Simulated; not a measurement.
# Ta2Ag: one candidate structure, part 2 of 4

Aim: relax Ta2Ag from this start, cadmium chloride type (R-3m, No. 166), and see where it ends.

DFT PBE, scalar-relativistic, plane waves, PAW. The steps go on from the part before.

## 3. A loose first relaxation

input.yaml reads:

```yaml
crystal:
  lattice:
    - [1.7359232613, 1.0022357622, 5.2429323206]
    - [-1.7359232613, 1.0022357622, 5.2429323206]
    - [0.0, -2.0044715244, 5.2429323206]
  atoms:
    - { symbol: Ta, position: [0.75, 0.75, 0.75] }
    - { symbol: Ta, position: [0.25, 0.25, 0.25] }
    - { symbol: Ag, position: [0.0, 0.0, 0.0] }
basis:
  ecutwfc: 420
kpoints:
  mp_grid: { grid: [6, 6, 6] }
hamiltonian:
  xc: pbe
scf:
  occupations: { method: gaussian, width: 0.1 }
  lower_state_search: "off"
output:
  forces: true
  stress: true
  eigenvalues: true
relax:
  adjacent_minimum: "off"
  f_tol: 0.04
  max_steps: 70
  cell: { stress_tol: 0.4 }
```

The run is started by

```
$ dft run input.yaml --threads 1 --pin off --max-ram 2560MiB --backend cpu --events-out ev --progress --plain --runs-dir out
```

Standard output:

```text
Warning: RAYON_NUM_THREADS=1 ignored (pool sized by the plan → 1); use --threads N
basis.fft_grid_basis auto: the FFT boxes are laid along the combinations [[1, 0, -1], [0, 1, -1], [0, 0, 1]] of the cell's own vectors, 3.472, 3.472 and 5.613 Å long. The dense box has 24×24×40 points. Along the cell's own vectors, as sized, it would have 40×40×40, 2.78 times as many. Of the 12 symmetry operations that the crystal satisfies within crystal.symmetry.tolerance (time reversal apart; of a slab, those that keep its plane) the dense box along the cell's own vectors carries 12, and the one as laid loses 8 of those. basis.fft_grid_basis: typed keeps the cell's own vectors: state it where this run's energies or levels are differenced outside the engine with another run's, or held beside a run that keeps those vectors.
Engine: dft, x86_64-unknown-linux-gnu
Pseudopotentials: kind: paw
Pseudopotential: Ta, paw, valence charge 13, recommended cutoff 420 eV (normal), Ta.paw
Pseudopotential: Ag, paw, valence charge 19, recommended cutoff 420 eV (normal), Ag.paw
Functional definition: PBE
  parameter kappa = 0.804
  parameter beta = 0.06672455060314922
  exchange = pbe_x(kappa = kappa, mu = beta*pi^2/3)
  correlation = pbe_c(beta = beta)
Crystal: 3 atoms, lattice volume = 54.730 Å³
Basis set: ecut = 420 eV, 1073 PW (Γ), FFT grids on a1−a3, a2−a3, a3, exchange–correlation on 48×48×80 points (8 copies of the dense FFT grid, shifted against one another)
Bands: 27, of which v1, the nominal top of the filled ones, is band 23 counted from 1 (22 counted from 0)
Symmetry: 12 space group operations
Space group: R-3m (ITA 166), of the structure as read, at distance tolerance 3.8e-5 Å
k-points: 32 of 216
Non-local potential: Ta, projectors of the file, l = 0: 3, l = 1: 2, l = 2: 2, l = 3: 1
Non-local potential: Ag, projectors of the file, l = 0: 3, l = 1: 2, l = 2: 2, l = 3: 1
PAW form: soft (Blöchl's): semilocal exchange-correlation on the pseudo side does not see the compensation charge
PAW one-centre angular grid: Ta, 590 points (default); XC on 64 Gauss nodes
PAW one-centre angular grid: Ag, 590 points (default); XC on 64 Gauss nodes
Initial density: superposition of atomic densities (neutral atoms: chi_scale 0, normalization atom), corrected by the library's trained network
Initial wavefunctions: pseudopotential atomic-orbital guess
Functional: x = pbe(κ = 0.804, μ = 0.2195149727645171), c = pbe(β = 0.06672455060314922)
SCF iter   1: F=—  HF=-27447.960864 eV  |F-HF|=—  |Δ(HF+E_count)|=         —  Δρ=7.89e-3  dr2=8.67e-2  ethr=1.77e-3  ⟨swp⟩=5.2  Hψ=3178  notcnv=0
preconditioner: auto → Kerker (q_TF=auto, 2.641 Å⁻¹)  [metal: Δε(μ)=0.008 eV  Ē_g=6.577 eV  σ=0.100 eV  W_gap=0.05  n_scr=22 (ndim 8)  ℏωp=23.0 eV  f_vac=0.000  D(μ)=4.49/eV (n_scr^D=60)]
SCF iter   2: F=—  HF=-27447.950507 eV  |F-HF|=—  |Δ(HF+E_count)|=   1.04e-2  Δρ=4.84e-3  dr2=3.82e-2  ethr=1.93e-4  ⟨swp⟩=1.0  Hψ=1120  notcnv=0
SCF iter   3: F=—  HF=-27447.942175 eV  |F-HF|=—  |Δ(HF+E_count)|=   8.33e-3  Δρ=1.05e-3  dr2=5.71e-4  ethr=8.49e-5  ⟨swp⟩=2.1  Hψ=1056  notcnv=0
SCF iter   4: F=—  HF=-27447.942106 eV  |F-HF|=—  |Δ(HF+E_count)|=   6.88e-5  Δρ=3.54e-4  dr2=7.08e-5  ethr=1.27e-6  ⟨swp⟩=2.8  Hψ=1535  notcnv=0
SCF iter   5: F=—  HF=-27447.942097 eV  |F-HF|=—  |Δ(HF+E_count)|=   8.91e-6  Δρ=1.34e-4  dr2=1.56e-5  ethr=1.57e-7  ⟨swp⟩=1.2  Hψ=861  notcnv=0
SCF iter   6: F=—  HF=-27447.942094 eV  |F-HF|=—  |Δ(HF+E_count)|=   3.46e-6  Δρ=3.34e-5  dr2=9.58e-7  ethr=3.46e-8  ⟨swp⟩=2.0  Hψ=980  notcnv=0
SCF iter   7: F=-27447.942093 eV  HF=-27447.942093 eV  |F-HF|=1.33e-8  |Δ(HF+E_count)|=   2.29e-7  Δρ=7.02e-6  dr2=3.07e-8  ethr=2.22e-10  ⟨swp⟩=7.0  Hψ=3691  notcnv=0
SCF 1 converged in 7 iterations: F = -27447.942093 eV  dr2 = 3.07e-8
relax step   1: F+E_penalty+E_count = -27447.94209335 eV  Δ(F+E_penalty+E_count) = +0.000e0 eV  max|allowed force component| = 6.920e0 eV/Å  Δτ_max = 0.0000 Å  P = +44.237 GPa  Ω = 54.730 Å³  (7 SCF iters, dr2 threshold 1.00e-7 eV, accepted)
Crystal: 3 atoms, lattice volume = 58.898 Å³
Basis set: ecut = 420 eV, 1145 PW (Γ), FFT grids on a1−a3, a2−a3, a3, exchange–correlation on 48×48×80 points (8 copies of the dense FFT grid, shifted against one another)
Initial density: handed on by an earlier stage of this run
Initial wavefunctions: those handed on with the density
iter 1 solved again at ethr=1.78e-3 eV; its pass at ethr=3.10e-3 eV (dr2=8.01e-1 eV) is discarded
SCF iter   1: F=—  HF=-27450.910509 eV  |F-HF|=—  |Δ(HF+E_count)|=         —  Δρ=2.95e-2  dr2=8.02e-1  ethr=1.78e-3  ⟨swp⟩=1.0  Hψ=4625  notcnv=0
preconditioner: auto → Kerker (q_TF=auto, 2.609 Å⁻¹)  [metal: Δε(μ)=0.041 eV  Ē_g=5.779 eV  σ=0.100 eV  W_gap=0.22  n_scr=22 (ndim 8)  ℏωp=22.2 eV  f_vac=0.000  D(μ)=3.66/eV (n_scr^D=28)]
SCF iter   2: F=—  HF=-27450.780558 eV  |F-HF|=—  |Δ(HF+E_count)|=   1.30e-1  Δρ=1.55e-2  dr2=3.11e-1  ethr=1.78e-3  ⟨swp⟩=2.0  Hψ=976  notcnv=0
SCF iter   3: F=—  HF=-27450.714013 eV  |F-HF|=—  |Δ(HF+E_count)|=   6.65e-2  Δρ=2.98e-3  dr2=1.88e-2  ethr=6.90e-4  ⟨swp⟩=2.1  Hψ=1239  notcnv=0  defer=1
SCF iter   4: F=—  HF=-27450.710224 eV  |F-HF|=—  |Δ(HF+E_count)|=   3.79e-3  Δρ=1.25e-3  dr2=1.32e-3  ethr=4.19e-5  ⟨swp⟩=2.1  Hψ=1341  notcnv=0  defer=1
SCF iter   5: F=—  HF=-27450.710015 eV  |F-HF|=—  |Δ(HF+E_count)|=   2.09e-4  Δρ=3.70e-4  dr2=7.81e-5  ethr=2.93e-6  ⟨swp⟩=2.0  Hψ=1173  notcnv=0  defer=1
SCF iter   6: F=—  HF=-27450.709996 eV  |F-HF|=—  |Δ(HF+E_count)|=   1.88e-5  Δρ=9.13e-5  dr2=4.93e-6  ethr=1.74e-7  ⟨swp⟩=2.2  Hψ=1295  notcnv=0  defer=1
SCF iter   7: F=-27450.709995 eV  HF=-27450.709995 eV  |F-HF|=1.47e-7  |Δ(HF+E_count)|=   7.46e-7  Δρ=1.94e-5  dr2=2.68e-7  ethr=6.67e-10  ⟨swp⟩=4.2  Hψ=3562  notcnv=0
SCF 2 converged in 7 iterations: F = -27450.709995 eV  dr2 = 2.68e-7
relax step   2: F+E_penalty+E_count = -27450.70999530 eV  Δ(F+E_penalty+E_count) = -2.768e0 eV  max|allowed force component| = 4.050e0 eV/Å  Δτ_max = 0.1949 Å  P = +9.055 GPa  Ω = 58.898 Å³  energy of the carried Pulay correction = -1.859e-3 eV  (7 SCF iters, dr2 threshold 3.00e-7 eV, accepted)
Crystal: 3 atoms, lattice volume = 57.907 Å³
Basis set: ecut = 420 eV, 1109 PW (Γ), FFT grids on a1−a3, a2−a3, a3, exchange–correlation on 48×48×80 points (8 copies of the dense FFT grid, shifted against one another)
SCF iter   1: F=—  HF=-27452.316503 eV  |F-HF|=—  |Δ(HF+E_count)|=         —  Δρ=3.15e-2  dr2=1.71e0  ethr=3.10e-3  ⟨swp⟩=6.8  Hψ=3477  notcnv=0
preconditioner: auto → Kerker (q_TF=auto, 2.616 Å⁻¹)  [metal: Δε(μ)=0.023 eV  Ē_g=5.396 eV  σ=0.100 eV  W_gap=0.13  n_scr=22 (ndim 8)  ℏωp=22.4 eV  f_vac=0.000  D(μ)=2.29/eV (n_scr^D=22)]
SCF iter   2: F=—  HF=-27452.127461 eV  |F-HF|=—  |Δ(HF+E_count)|=   1.89e-1  Δρ=1.85e-2  dr2=7.01e-1  ethr=3.10e-3  ⟨swp⟩=1.0  Hψ=1121  notcnv=0
SCF iter   3: F=—  HF=-27451.991456 eV  |F-HF|=—  |Δ(HF+E_count)|=   1.36e-1  Δρ=2.93e-3  dr2=7.85e-3  ethr=1.56e-3  ⟨swp⟩=2.1  Hψ=1189  notcnv=0
SCF iter   4: F=—  HF=-27451.989751 eV  |F-HF|=—  |Δ(HF+E_count)|=   1.71e-3  Δρ=7.45e-4  dr2=3.35e-4  ethr=1.74e-5  ⟨swp⟩=2.1  Hψ=1416  notcnv=0
SCF iter   5: F=—  HF=-27451.989705 eV  |F-HF|=—  |Δ(HF+E_count)|=   4.56e-5  Δρ=2.13e-4  dr2=2.78e-5  ethr=7.44e-7  ⟨swp⟩=2.2  Hψ=1078  notcnv=0
SCF iter   6: F=—  HF=-27451.989694 eV  |F-HF|=—  |Δ(HF+E_count)|=   1.10e-5  Δρ=9.05e-5  dr2=4.13e-6  ethr=6.17e-8  ⟨swp⟩=2.0  Hψ=1489  notcnv=0
SCF iter   7: F=-27451.989693 eV  HF=-27451.989693 eV  |F-HF|=3.69e-8  |Δ(HF+E_count)|=   8.46e-7  Δρ=2.15e-5  dr2=2.36e-7  ethr=6.67e-10  ⟨swp⟩=3.1  Hψ=3457  notcnv=0
SCF 3 converged in 7 iterations: F = -27451.989693 eV  dr2 = 2.36e-7
relax step   3: F+E_penalty+E_count = -27451.98969333 eV  Δ(F+E_penalty+E_count) = -1.280e0 eV  max|allowed force component| = 1.930e0 eV/Å  Δτ_max = 0.1948 Å  P = +6.458 GPa  Ω = 57.907 Å³  energy of the carried Pulay correction = -1.429e-3 eV  (7 SCF iters, dr2 threshold 3.00e-7 eV, accepted)
[... from here on, the SCF cycles and remarks between the steps are left out ...]
relax step   4: F+E_penalty+E_count = -27452.38822140 eV  Δ(F+E_penalty+E_count) = -3.985e-1 eV  max|allowed force component| = 1.001e0 eV/Å  Δτ_max = 0.0494 Å  P = +1.984 GPa  Ω = 59.211 Å³  energy of the carried Pulay correction = -1.993e-3 eV  (6 SCF iters, dr2 threshold 3.00e-7 eV, accepted)
relax step   5: F+E_penalty+E_count = -27452.72721753 eV  Δ(F+E_penalty+E_count) = -3.390e-1 eV  max|allowed force component| = 2.222e-1 eV/Å  Δτ_max = 0.0506 Å  P = +1.113 GPa  Ω = 59.502 Å³  energy of the carried Pulay correction = -2.118e-3 eV  (7 SCF iters, dr2 threshold 3.00e-7 eV, accepted)
relax step   6: F+E_penalty+E_count = -27452.99317611 eV  Δ(F+E_penalty+E_count) = -2.660e-1 eV  max|allowed force component| = 3.842e-1 eV/Å  Δτ_max = 0.0125 Å  P = -2.889 GPa  Ω = 60.038 Å³  energy of the carried Pulay correction = -2.344e-3 eV  (7 SCF iters, dr2 threshold 3.00e-7 eV, accepted)
relax step   7: F+E_penalty+E_count = -27453.27330352 eV  Δ(F+E_penalty+E_count) = -2.801e-1 eV  max|allowed force component| = 4.367e-2 eV/Å  Δτ_max = 0.0111 Å  P = -3.274 GPa  Ω = 59.216 Å³  energy of the carried Pulay correction = -1.996e-3 eV  (6 SCF iters, dr2 threshold 3.00e-7 eV, accepted)
relax step   8: F+E_penalty+E_count = -27453.51416803 eV  Δ(F+E_penalty+E_count) = -2.409e-1 eV  max|allowed force component| = 2.999e-1 eV/Å  Δτ_max = 0.0019 Å  P = -0.686 GPa  Ω = 56.864 Å³  energy of the carried Pulay correction = -9.690e-4 eV  (7 SCF iters, dr2 threshold 3.00e-7 eV, accepted)
relax step   9: F+E_penalty+E_count = -27453.60768893 eV  Δ(F+E_penalty+E_count) = -9.352e-2 eV  max|allowed force component| = 2.974e-1 eV/Å  Δτ_max = 0.0220 Å  P = -2.147 GPa  Ω = 55.771 Å³  energy of the carried Pulay correction = -4.776e-4 eV  (6 SCF iters, dr2 threshold 3.00e-7 eV, accepted)
relax step  10: F+E_penalty+E_count = -27453.70444775 eV  Δ(F+E_penalty+E_count) = -9.676e-2 eV  max|allowed force component| = 4.827e-1 eV/Å  Δτ_max = 0.0327 Å  P = +0.264 GPa  Ω = 53.903 Å³  energy of the carried Pulay correction = +3.859e-4 eV  (7 SCF iters, dr2 threshold 3.00e-7 eV, accepted)
relax step  11: F+E_penalty+E_count = -27453.65094958 eV  Δ(F+E_penalty+E_count) = +5.350e-2 eV  max|allowed force component| = 8.161e-1 eV/Å  Δτ_max = 0.0539 Å  P = +1.304 GPa  Ω = 51.965 Å³  energy of the carried Pulay correction = +1.313e-3 eV  (6 SCF iters, dr2 threshold 3.00e-7 eV, rejected (line search))
relax step  12: F+E_penalty+E_count = -27453.73265209 eV  Δ(F+E_penalty+E_count) = -2.820e-2 eV  max|allowed force component| = 8.503e-2 eV/Å  Δτ_max = 0.0194 Å  P = -0.410 GPa  Ω = 53.541 Å³  energy of the carried Pulay correction = +5.565e-4 eV  (7 SCF iters, accepted)
relax step  13: F+E_penalty+E_count = -27453.73176217 eV  Δ(F+E_penalty+E_count) = +8.899e-4 eV  max|allowed force component| = 5.147e-2 eV/Å  Δτ_max = 0.0034 Å  P = +1.894 GPa  Ω = 52.738 Å³  energy of the carried Pulay correction = +9.397e-4 eV  (7 SCF iters, dr2 threshold 3.00e-7 eV, rejected (line search))
relax step  14: F+E_penalty+E_count = -27453.73460333 eV  Δ(F+E_penalty+E_count) = -1.951e-3 eV  max|allowed force component| = 1.892e-2 eV/Å  Δτ_max = 0.0045 Å  P = -0.052 GPa  Ω = 53.290 Å³  energy of the carried Pulay correction = +6.756e-4 eV  (8 SCF iters, accepted)
relax step  15: F+E_penalty+E_count = -27453.99009671 eV  Δ(F+E_penalty+E_count) = -2.555e-1 eV  max|allowed force component| = 6.176e-3 eV/Å  Δτ_max = 0.0000 Å  P = +5.285 GPa  Ω = 53.290 Å³  stress off target by 1.54e1 GPa  SCF on the basis re-selected at this cell (its energy is not comparable with the rows above)  (7 SCF iters)
relax step  16: F+E_penalty+E_count = -27454.03366226 eV  Δ(F+E_penalty+E_count) = -4.357e-2 eV  max|allowed force component| = 5.414e-3 eV/Å  Δτ_max = 0.0005 Å  P = +4.314 GPa  Ω = 53.502 Å³  energy of the carried Pulay correction = -9.890e-5 eV  (6 SCF iters, dr2 threshold 3.00e-7 eV, accepted)
relax step  17: F+E_penalty+E_count = -27454.08718950 eV  Δ(F+E_penalty+E_count) = -5.353e-2 eV  max|allowed force component| = 1.431e-3 eV/Å  Δτ_max = 0.0003 Å  P = +3.257 GPa  Ω = 53.718 Å³  energy of the carried Pulay correction = -2.083e-4 eV  (6 SCF iters, dr2 threshold 3.00e-7 eV, accepted)
relax step  18: F+E_penalty+E_count = -27454.14235253 eV  Δ(F+E_penalty+E_count) = -5.516e-2 eV  max|allowed force component| = 1.850e-2 eV/Å  Δτ_max = 0.0017 Å  P = +1.648 GPa  Ω = 54.097 Å³  energy of the carried Pulay correction = -3.928e-4 eV  (6 SCF iters, dr2 threshold 3.00e-7 eV, accepted)
relax step  19: F+E_penalty+E_count = -27454.17309036 eV  Δ(F+E_penalty+E_count) = -3.074e-2 eV  max|allowed force component| = 5.087e-2 eV/Å  Δτ_max = 0.0004 Å  P = +0.845 GPa  Ω = 54.271 Å³  energy of the carried Pulay correction = -5.224e-4 eV  (6 SCF iters, dr2 threshold 3.00e-7 eV, accepted)
relax step  20: F+E_penalty+E_count = -27454.17343617 eV  Δ(F+E_penalty+E_count) = -3.458e-4 eV  max|allowed force component| = 5.090e-2 eV/Å  Δτ_max = 0.0011 Å  P = -0.645 GPa  Ω = 54.788 Å³  energy of the carried Pulay correction = -7.149e-4 eV  (6 SCF iters, dr2 threshold 3.00e-7 eV, accepted)
relax step  21: F+E_penalty+E_count = -27454.17408993 eV  Δ(F+E_penalty+E_count) = -6.538e-4 eV  max|allowed force component| = 3.519e-3 eV/Å  Δτ_max = 0.0017 Å  P = -0.020 GPa  Ω = 54.587 Å³  energy of the carried Pulay correction = -6.401e-4 eV  (6 SCF iters, dr2 threshold 3.00e-7 eV, accepted)
Basis set: ecut = 420 eV, 1075 PW (Γ), FFT grids on a1−a3, a2−a3, a3, exchange–correlation on 40×40×108 points (8 copies of the dense FFT grid, shifted against one another)
iter 1 solved again at ethr=5.61e-8 eV; its pass at ethr=3.10e-3 eV (dr2=2.52e-5 eV) is discarded
SCF iter   1: F=—  HF=-27454.175083 eV  |F-HF|=—  |Δ(HF+E_count)|=         —  Δρ=4.28e-4  dr2=4.02e-6  ethr=5.61e-8  ⟨swp⟩=3.8  Hψ=5361  notcnv=0
preconditioner: auto → Kerker (q_TF=auto, 2.642 Å⁻¹)  [metal: Δε(μ)=0.047 eV  Ē_g=5.491 eV  σ=0.100 eV  W_gap=0.26  n_scr=18 (ndim 8)  ℏωp=23.0 eV  f_vac=0.000  D(μ)=4.50/eV (n_scr^D=50)]
SCF iter   2: F=—  HF=-27454.175225 eV  |F-HF|=—  |Δ(HF+E_count)|=   1.42e-4  Δρ=2.19e-4  dr2=1.07e-6  ethr=8.93e-9  ⟨swp⟩=1.0  Hψ=864  notcnv=0
SCF iter   3: F=—  HF=-27454.175272 eV  |F-HF|=—  |Δ(HF+E_count)|=   4.73e-5  Δρ=3.94e-6  dr2=3.68e-9  ethr=2.38e-9  ⟨swp⟩=2.1  Hψ=1371  notcnv=0
iter 4 did not close the SCF: its close was put off for the readings that it lacked (scf_convergence_deferred on its scf_iter line)
SCF iter   4: F=-27454.175272 eV  HF=-27454.175272 eV  |F-HF|=6.58e-10  |Δ(HF+E_count)|=   2.76e-9  Δρ=1.08e-6  dr2=9.63e-10  ethr=8.19e-12  ⟨swp⟩=2.0  Hψ=1488  notcnv=0
iter 5 did not close the SCF: its close was put off for the readings that it lacked (scf_convergence_deferred on its scf_iter line)
SCF iter   5: F=-27454.175272 eV  HF=-27454.175272 eV  |F-HF|=5.82e-11  |Δ(HF+E_count)|=  3.27e-11  Δρ=2.97e-7  dr2=1.01e-10  ethr=2.14e-12  ⟨swp⟩=2.0  Hψ=1063  notcnv=0
SCF iter   6: F=-27454.175272 eV  HF=-27454.175272 eV  |F-HF|=1.82e-11  |Δ(HF+E_count)|=  3.64e-12  Δρ=9.08e-8  dr2=9.64e-12  ethr=1.00e-12  ⟨swp⟩=2.0  Hψ=2191  notcnv=0
SCF 22 converged in 6 iterations: F = -27454.175272 eV  dr2 = 9.64e-12
relax step  22: F+E_penalty+E_count = -27454.17527188 eV  Δ(F+E_penalty+E_count) = -1.182e-3 eV  max|allowed force component| = 3.450e-3 eV/Å  Δτ_max = 0.0000 Å  P = -0.009 GPa  Ω = 54.587 Å³  stress off target by 4.57e-2 GPa  SCF on the basis re-selected at this cell (its energy is not comparable with the rows above)  (6 SCF iters)
basis re-selected at this cell: Δ(F+E_penalty+E_count) = -1.182e-3 eV, ΔP = +0.011 GPa vs the last step (what re-selecting the basis moved, of the pressure what is left beyond the Pulay correction that the steps carried, after the strain that the cell walked since its last selection, with what the two solves' SCF thresholds leave and, on support functions, any second-order correction that the steps lacked; it is no measure of the basis error at this ecutwfc). The dense FFT grid was sized anew with the basis: this SCF ran on 20×20×54 points, the steps before it on 20×20×50, so part of this shift can come from that change (see relax.cell in the input reference). This SCF's stress stands 4.57e-2 GPa from its target on what of the cell is left free (relax.cell.stress_tol is 4.00e-1 GPa) and its largest allowed force component is 3.45e-3 eV/Å (relax.f_tol is 4.00e-2 eV/Å): within both
SCF converged after 6 iterations
Free energy (F): -27454.175272 eV
Harris-Foulkes:  -27454.175272 eV  (|F-HF|=1.82e-11)
Internal energy: -27454.152797 eV  (E = F + TS)
E sigma→0 (E₀):  -27454.164034 eV
Entropy (-TS):   -0.022475 eV (-7.492 meV/atom)
Fermi energy:    18.064844 eV
--- Per-component energies (eV) ---
  E_band       = -461.888363
  E_kinetic    = 1256.663780
  E_local      = -3845.904241  (includes V_loc(G=0)·N_el)
  E_nonlocal   = 107.847690
  E_hartree    = 1648.142115
  E_xc         = -621.405807
  E_vxc        = -642.558933  (∫ρ·V_xc dr)
  E_paw        = -20693.254538  (= ΣΔE_a)
  E_vpaw       = -634.221641  (= ΣTr[D̂ρ^β])
  E_aug_tail   = 0.000616  (compensation charges beyond the density's cutoff)
  E_ewald      = -5306.242411
  E_smearing   = -0.022475  (= −TS)
  E_closure    = 0.000000  (closes the sum)
  Σ components = -27454.175272   (vs F -27454.175272, Δ=0.00e0)
--- Forces (eV/Å), atoms counted from 1 ---
  atom   1  Ta    -0.00000000     0.00000000     0.00345000
  atom   2  Ta     0.00000000    -0.00000000    -0.00345000
  atom   3  Ag     0.00000000     0.00000000     0.00000000
  max |Σ_I F_I| component: 1.16e-18 eV/Å
--- Stress (GPa, compression-positive) ---
       -0.036017       0.000000       0.000000
        0.000000      -0.036017      -0.000000
        0.000000      -0.000000       0.045700
  P = ⅓ Tr σ = -0.0088 GPa (-0.088 kbar)
--- Band table (eV; the first three rows and the last of 32) ---
  k-point 0: bands = ["-74.2424", "-49.6454", "-49.6172", "-37.7466", "-37.6106", "-37.6106", "-16.4904", "-16.0907", "-15.5662", "-15.5662", "-15.5283", "-15.5283", "9.8997", "11.7239", "12.3409", "13.2214", "13.2214", "14.1109", "14.1126", "14.1126", "16.6624", "17.0246", "18.7051", "18.7051", "19.0020", "19.0020", "21.7930"]
  k-point 1: bands = ["-74.2394", "-49.6202", "-49.5954", "-37.7426", "-37.6434", "-37.6189", "-16.4293", "-16.0845", "-15.8424", "-15.8114", "-15.6366", "-15.5886", "10.8370", "12.2220", "12.9137", "13.0631", "13.6017", "13.9869", "14.0280", "14.2871", "16.8476", "17.2480", "17.8441", "18.2935", "19.6860", "19.9182", "21.1946"]
  k-point 2: bands = ["-74.2333", "-49.5687", "-49.5524", "-37.7347", "-37.7088", "-37.6355", "-16.4296", "-16.4007", "-16.2264", "-16.0314", "-15.7720", "-15.7089", "12.0097", "12.3147", "12.7791", "13.8173", "13.8439", "14.4686", "14.7254", "14.9280", "15.9292", "17.2669", "18.1565", "19.4037", "20.2424", "21.2019", "21.8119"]
  k-point 31: bands = ["-74.2424", "-49.6454", "-49.6171", "-37.7466", "-37.6106", "-37.6106", "-16.4872", "-16.0942", "-15.5662", "-15.5662", "-15.5284", "-15.5284", "10.6490", "10.8444", "11.9421", "13.2226", "13.2226", "14.1097", "14.1097", "14.4094", "16.8296", "17.5158", "18.7806", "18.7806", "18.9474", "18.9474", "21.6621"]
--- Relaxed structure (20 steps of the walk, 18 accepted, 2 SCFs on fresh bases) ---
  F+E_penalty+E_count = -27454.17527188 eV   max|allowed force component| = 3.450e-3 eV/Å   (the final SCF, on the basis selected at the relaxed cell)
  cell:  # Å, volume = 54.5867 Å³
    - [1.437061756729653, 0.8296879920899815, 7.630370472983642]
    - [-1.437061756729653, 0.8296879920899815, 7.630370472983642]
    - [1.0989727320589418e-16, -1.659375984179963, 7.630370472983642]
  atoms:
    - { symbol: Ta, position: [0.7764809342880106, 0.7764809342880103, 0.7764809342880105] }
    - { symbol: Ta, position: [0.22351906571198973, 0.22351906571198968, 0.2235190657119897] }
    - { symbol: Ag, position: [1.056942457316949e-19, 1.0569424573169694e-19, 1.0569424573169518e-19] }
```

Wall time 81 s (1 thread of Intel Xeon Platinum 8259CL at 2.50GHz (Skylake/Cascade Lake), shared host); peak memory 0.43 GiB.

The steps of the relaxation:

```csv
step,E - E(step 1) (eV/cell),largest force component (eV/Å),pressure (GPa),volume (Å³)
1,0.0000,6.9201,44.24,54.73
2,-2.7679,4.0495,9.06,58.90
3,-4.0476,1.9302,6.46,57.91
4,-4.4461,1.0009,1.98,59.21
5,-4.7851,0.2222,1.11,59.50
6,-5.0511,0.3842,-2.89,60.04
7,-5.3312,0.0437,-3.27,59.22
8,-5.5721,0.2999,-0.69,56.86
9,-5.6656,0.2974,-2.15,55.77
10,-5.7624,0.4827,0.26,53.90
11,-5.7089,0.8161,1.30,51.97
12,-5.7906,0.0850,-0.41,53.54
13,-5.7897,0.0515,1.89,52.74
14,-5.7925,0.0189,-0.05,53.29
15,-6.0480,0.0062,5.29,53.29
16,-6.0916,0.0054,4.31,53.50
17,-6.1451,0.0014,3.26,53.72
18,-6.2003,0.0185,1.65,54.10
19,-6.2310,0.0509,0.85,54.27
20,-6.2313,0.0509,-0.64,54.79
21,-6.2320,0.0035,-0.02,54.59
22,-6.2332,0.0034,-0.01,54.59
```

Step 1 is the start. Steps 15, 22 each repeat the geometry before them on a plane-wave basis chosen anew, so the energy can jump there without any move. Steps 11, 13 were tried and not accepted.

Lengths and angles in the start's conventional setting:

|  | before | after | change |
| --- | --- | --- | --- |
| a (Å) | 3.472 | 2.874 | -17.2 % |
| b (Å) | 3.472 | 2.874 | -17.2 % |
| c (Å) | 15.729 | 22.891 | +45.5 % |
| volume (Å³/atom) | 18.24 | 18.20 | -0.3 % |
| shortest distance (Å) | 2.395 | 2.874 | +20.0 % |
| space group (0.01 Å) | R-3m | R-3m | same |

The run keeps the 12 symmetry operations of the start, so it could not have lowered the symmetry.

(Part 2 of 4 ends here.)
